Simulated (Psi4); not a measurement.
# CH8SSi2 (SMILES C[SiH2]S[SiH3]) at r2SCAN/aug-cc-pVDZ (density fitting, sweep point 8)

Wanted: the energy of CH8SSi2. Input form: a Python script.

Program for the calculation: Psi4 1.11.

## Step 1: The molecule

CH8SSi2 has 12 atoms, charge 0, and is taken as a singlet. As SMILES, `C[SiH2]S[SiH3]`. Geometry: relaxed at PBE0-D4/def2-TZVP.

Bond lengths: C1–Si2 1.862 Å, Si2–S3 2.144 Å, S3–Si4 2.133 Å, C1–H5 1.092 Å, C1–H6 1.092 Å, C1–H7 1.093 Å, Si2–H8 1.488 Å, Si2–H9 1.488 Å, Si4–H10 1.486 Å, Si4–H11 1.483 Å, Si4–H12 1.486 Å. Some angles: C1–Si2–S3 107.6°, Si2–S3–Si4 98.4°, C1–Si2–H8 111.3°, C1–Si2–H9 111.3°, S3–Si2–H8 109.4°, S3–Si2–H9 109.4°, Si2–C1–H5 110.7°, Si2–C1–H6 110.7°, Si2–C1–H7 110.1°, S3–Si4–H10 111.0°.

## Step 2: A single-point energy at r2SCAN/aug-cc-pVDZ (density fitting, sweep point 8)

File ch8ssi2.py:

```python
import psi4

psi4.set_memory('1600 MB')
psi4.set_num_threads(1)
psi4.set_output_file('run.log', False)

mol = psi4.geometry("""
0 1
C     -0.320700     2.321300     0.535100
Si    -0.502800     0.565000    -0.057000
S      1.299900    -0.479600     0.449000
Si     0.784500    -2.390700    -0.346300
H      0.531800     2.804600     0.053700
H     -0.169600     2.350600     1.616100
H     -1.220900     2.893600     0.297300
H     -0.708700     0.509400    -1.529600
H     -1.661400    -0.106700     0.591200
H      0.531600    -2.309100    -1.807900
H      1.942300    -3.279500    -0.084200
H     -0.429000    -2.934200     0.316600
units angstrom
symmetry c1
""")

psi4.set_options({
    'basis': 'aug-cc-pVDZ',
    'reference': 'rks',
    'scf_type': 'df',
    'guess': 'sadno',
})

result = psi4.energy("r2scan")
print('E =', round(result, 9))
```

Command:

```console
$ python ch8ssi2.py
```

run.log:

```text
h
    h
    h

    -----------------------------------------------------------------------

    Memory:     1.5 GiB
    Threads:    1
                ecpint, einsums, f̶o̶r̶t̶e̶, gauxc, gcp, g̶d̶m̶a̶, geometric, g̶p̶u̶_̶d̶f̶c̶c̶,
                i̶n̶t̶e̶g̶r̶a̶t̶o̶r̶x̶x̶, i̶p̶i̶, libefp, m̶d̶i̶, m̶p̶2̶d̶, m̶r̶c̶c̶, ooo,
                o̶p̶e̶n̶f̶e̶r̶m̶i̶o̶n̶p̶s̶i̶4̶, pcmsolver, p̶s̶i̶4̶f̶o̶c̶k̶c̶i̶, p̶s̶i̶x̶a̶s̶,
                p̶y̶e̶i̶n̶s̶u̶m̶s̶, r̶e̶s̶p̶, s̶i̶m̶i̶n̶t̶, s̶n̶s̶m̶p̶2̶,
                v̶2̶r̶d̶m̶_̶c̶a̶s̶s̶c̶f̶

   => Loading Basis Set <=

    Name: AUG-CC-PVDZ
    Role: ORBITAL
    Keyword: BASIS

         ---------------------------------------------------------
                                   SCF
                              RKS Reference
                        1 Threads,   1525 MiB Core
         ---------------------------------------------------------

  ==> Geometry <==

    Molecular point group: c1
    Full point group: C1

    Geometry (in Angstrom), charge = 0, multiplicity = 1:

       Center              X                  Y                   Z               Mass
    ------------   -----------------  -----------------  -----------------  -----------------
         C           -0.731855089614     2.679000396525     0.452290397780    12.000000000000
         SI          -0.913955089614     0.922700396525    -0.139809602220    27.976926534650
         S            0.888744910386    -0.121899603475     0.366190397780    31.972071174400
         SI           0.373344910386    -2.032999603475    -0.429109602220    27.976926534650
         H            0.120644910386     3.162300396525    -0.029109602220     1.007825032230
         H           -0.580755089614     2.708300396525     1.533290397780     1.007825032230
         H           -1.632055089614     3.251300396525     0.214490397780     1.007825032230
         H           -1.119855089614     0.867100396525    -1.612409602220     1.007825032230
         H           -2.072555089614     0.251000396525     0.508390397780     1.007825032230
         H            0.120444910386    -1.951399603475    -1.890709602220     1.007825032230
         H            1.531144910386    -2.921799603475    -0.167009602220     1.007825032230
         H           -0.840155089614    -2.576499603475     0.233790397780     1.007825032230

  Running in c1 symmetry.

  Rotational constants: A =      0.29047  B =      0.05341  C =      0.04698 [cm^-1]
  Rotational constants: A =   8708.04722  B =   1601.22957  C =   1408.57269 [MHz]
  Nuclear repulsion =  277.993902804232334

  Charge       = 0
  Multiplicity = 1
  Electrons    = 58
  Nalpha       = 29
  Nbeta        = 29

  ==> Algorithm <==

  SCF Algorithm Type is DF.
  DIIS enabled.
  MOM disabled.
  Fractional occupation disabled.
  Guess Type is SADNO.
  Energy threshold   = 1.00e-06
  Density threshold  = 1.00e-06
  Integral threshold = 1.00e-12

  ==> Primary Basis <==

  Basis Set: AUG-CC-PVDZ
    Blend: AUG-CC-PVDZ
    Number of shells: 82
    Number of basis functions: 176
    Number of Cartesian functions: 184
    Spherical Harmonics?: true
    Max angular momentum: 2

  ==> DFT Potential <==

   => LibXC <=

    Version 7.1.2

   => Composite Functional: R2SCAN <=

    r2SCAN Meta-GGA XC Functional  (0.1021/acs.jpclett.0c02405)

    Deriv               =              1
    GGA                 =           TRUE
    Meta                =           TRUE

    Exchange Hybrid     =          FALSE
    MP2 Hybrid          =          FALSE

   => Exchange Functionals <=

    1.0000   XC_MGGA_X_R2SCAN

   => Correlation Functionals <=

    1.0000   XC_MGGA_C_R2SCAN

   => LibXC Density Thresholds  <==

    XC_MGGA_C_R2SCAN:  1.00E-15
    XC_MGGA_X_R2SCAN:  1.00E-11

   => Molecular Quadrature <=

    Radial Scheme          =       TREUTLER
    Pruning Scheme         =           NONE
    Nuclear Scheme         =       TREUTLER

    Blocking Scheme        =         OCTREE
    BS radius alpha        =              1
    Pruning alpha          =              1
    Radial Points          =             75
    Spherical Points       =            302
    Total Points           =         260119
    Total Blocks           =           1988
    Max Points             =            256
    Max Functions          =            176
    Weights Tolerance      =       1.00E-15

   => Loading Basis Set <=

    Name: (AUG-CC-PVDZ AUX)
    Role: JKFIT
    Keyword: DF_BASIS_SCF

  ==> Integral Setup <==

  DFHelper Memory: AOs need 0.174 GiB; user supplied 0.174 GiB.
  SCF_SUBTYPE=INCORE selected. In-core MEM_DF algorithm will be used.
  Using in-core AOs.

  ==> MemDFJK: Density-Fitted J/K Matrices <==

    J tasked:                   Yes
    K tasked:                    No
    wK tasked:                   No
    Memory [MiB]:               178
    Algorithm:                 Core
    Schwarz Cutoff:           1E-12
    Mask sparsity (%):       1.3430
    Fitting Condition:        1E-10

   => Auxiliary Basis Set <=

  Basis Set: (AUG-CC-PVDZ AUX)
    Blend: AUG-CC-PVDZ-JKFIT
    Number of shells: 244
    Number of basis functions: 726
    Number of Cartesian functions: 831
    Spherical Harmonics?: true
    Max angular momentum: 3

  Cached 25.0% of DFT collocation blocks in 0.739 [GiB].

  Minimum eigenvalue in the overlap matrix is 1.3569480966E-04.
  Reciprocal condition number of the overlap matrix is 1.1598771920E-05.
    Using symmetric orthogonalization.

  ==> Pre-Iterations <==

   -------------------------------------------------------
    Irrep   Nso     Nmo     Nalpha   Nbeta   Ndocc  Nsocc
   -------------------------------------------------------
     A        176     176      29      29      29       0
   -------------------------------------------------------
    Total     176     176      29      29      29       0
   -------------------------------------------------------

  ==> Iterations <==

                           Total Energy        Delta E     RMS |[F,P]|

   @DF-RKS iter   1: -1018.59753335691278   -1.01860e+03   8.91502e-03 DIIS/ADIIS
   @DF-RKS iter   2: -1019.26455139618486   -6.67018e-01   6.05726e-03 DIIS/ADIIS
   @DF-RKS iter   3: -1019.83292549959708   -5.68374e-01   3.19741e-03 DIIS/ADIIS
   @DF-RKS iter   4: -1020.02791667266536   -1.94991e-01   7.20036e-04 DIIS/ADIIS
   @DF-RKS iter   5: -1020.03716353327206   -9.24686e-03   2.88314e-04 DIIS/ADIIS
   @DF-RKS iter   6: -1020.03906340079789   -1.89987e-03   4.72946e-05 DIIS
   @DF-RKS iter   7: -1020.03910276162617   -3.93608e-05   2.01383e-05 DIIS
   @DF-RKS iter   8: -1020.03911094029695   -8.17867e-06   3.02820e-06 DIIS
   @DF-RKS iter   9: -1020.03911112370895   -1.83412e-07   9.30316e-07 DIIS
  Energy and wave function converged.

  ==> Post-Iterations <==

   Electrons on quadrature grid:
      Ntotal   =   58.0000105845 ; deviation = 1.058e-05

    Orbital Energies [Eh]
    ---------------------

    Doubly Occupied:

       1A    -88.545604     2A    -65.867989     3A    -65.867035
       4A    -10.043404     5A     -7.847385     6A     -5.792433
       7A     -5.790652     8A     -5.785858     9A     -5.232124
      10A     -5.230206    11A     -3.575698    12A     -3.574006
      13A     -3.573094    14A     -3.572907    15A     -3.571167
      16A     -3.570936    17A     -0.701678    18A     -0.673204
      19A     -0.507932    20A     -0.475207    21A     -0.393286
      22A     -0.392693    23A     -0.346382    24A     -0.343181
      25A     -0.337008    26A     -0.314047    27A     -0.300217
      28A     -0.288802    29A     -0.235808

    Virtual:

      30A     -0.016402    31A     -0.013201    32A     -0.001370
      33A      0.015548    34A      0.023077    35A      0.024861
      36A      0.037654    37A      0.038163    38A      0.045401
      39A      0.053314    40A      0.058901    41A      0.062735
      42A      0.065895    43A      0.078843    44A      0.082140
      45A      0.084508    46A      0.091966    47A      0.100624
      48A      0.101274    49A      0.112882    50A      0.116782
      51A      0.121192    52A      0.126422    53A      0.127527
      54A      0.137566    55A      0.137764    56A      0.143665
      57A      0.146858    58A      0.153542    59A      0.157885
      60A      0.159955    61A      0.166721    62A      0.170191
      63A      0.175524    64A      0.198632    65A      0.226134
      66A      0.227944    67A      0.237360    68A      0.276865
      69A      0.282174    70A      0.291708    71A      0.294106
      72A      0.310523    73A      0.313229    74A      0.317470
      75A      0.333825    76A      0.340372    77A      0.341082
      78A      0.345996    79A      0.353878    80A      0.357795
      81A      0.374032    82A      0.378130    83A      0.400721
      84A      0.411540    85A      0.421373    86A      0.421921
      87A      0.433843    88A      0.437653    89A      0.450382
      90A      0.453133    91A      0.455964    92A      0.465055
      93A      0.470137    94A      0.479217    95A      0.487255
      96A      0.499262    97A      0.504689    98A      0.506816
      99A      0.519511   100A      0.533560   101A      0.543418
     102A      0.552234   103A      0.556476   104A      0.582784
     105A      0.591666   106A      0.605593   107A      0.617599
     108A      0.636055   109A      0.650599   110A      0.661243
     111A      0.669756   112A      0.678234   113A      0.712430
     114A      0.715192   115A      0.725011   116A      0.725806
     117A      0.773031   118A      0.780225   119A      0.790420
     120A      0.815613   121A      0.831669   122A      0.835363
     123A      0.865331   124A      0.876627   125A      0.883271
     126A      0.889504   127A      0.916360   128A      0.955306
     129A      0.973576   130A      1.027005   131A      1.035468
     132A      1.036509   133A      1.082856   134A      1.109062
     135A      1.144639   136A      1.150708   137A      1.169547
     138A      1.176466   139A      1.187086   140A      1.198238
     141A      1.227636   142A      1.254399   143A      1.328946
     144A      1.346426   145A      1.493993   146A      1.565996
     147A      1.568623   148A      1.595841   149A      1.653123
     150A      1.659455   151A      1.684140   152A      1.695158
     153A      1.737851   154A      1.780051   155A      1.794324
     156A      1.815768   157A      1.853120   158A      1.886813
     159A      1.891528   160A      1.892106   161A      1.921939
     162A      1.937130   163A      1.946436   164A      1.959064
     165A      1.966014   166A      1.971494   167A      2.056907
     168A      2.077920   169A      2.118196   170A      2.141107
     171A      2.241332   172A      2.325867   173A      2.342806
     174A      2.586836   175A      2.686795   176A      2.699011

    Final Occupation by Irrep:
              A
    DOCC [    29 ]
    NA   [    29 ]
    NB   [    29 ]

  @DF-RKS Final Energy: -1020.03911112370895

   => Energetics <=

    Nuclear Repulsion Energy =            277.9939028042323343
    One-Electron Energy =               -1962.1795421850188177
    Two-Electron Energy =                 740.0086517434365305
    DFT Exchange-Correlation Energy =     -75.8621234863588398
    Empirical Dispersion Energy =           0.0000000000000000
    VV10 Nonlocal Energy =                  0.0000000000000000
    Total Energy =                      -1020.0391111237089490

Computation Completed

Properties will be evaluated at   0.000000,   0.000000,   0.000000 [a0]

Properties computed using the SCF density matrix

 Multipole Moments:

 ------------------------------------------------------------------------------------
     Multipole            Electronic (a.u.)      Nuclear  (a.u.)        Total (a.u.)
 ------------------------------------------------------------------------------------

 L = 1.  Multiply by 2.5417464519 to convert [e a0] to [Debye]
 Dipole X            :          3.8479243           -4.1817659           -0.3338416
 Dipole Y            :         -2.3025315            2.5884013            0.2858699
 Dipole Z            :          1.0684774           -1.1363999           -0.0679225
 Magnitude           :                                                    0.4447305

 ------------------------------------------------------------------------------------

	total time  =         28 seconds =       0.47 minutes
```

On the terminal:

```text
E = -1020.039111124
```

It took 29 s on 1 thread of Intel Xeon 6975P-C (Granite Rapids), shared host; peak memory 1.2 GiB.

## Step 3: Summary of results

Level: r2SCAN/aug-cc-pVDZ (density fitting, sweep point 8).

```
     quantity           value
 total energy  -1020.03911 Eh
dipole moment          1.13 D
  HOMO energy        -6.42 eV
  LUMO energy        -0.45 eV
HOMO–LUMO gap         5.97 eV
```
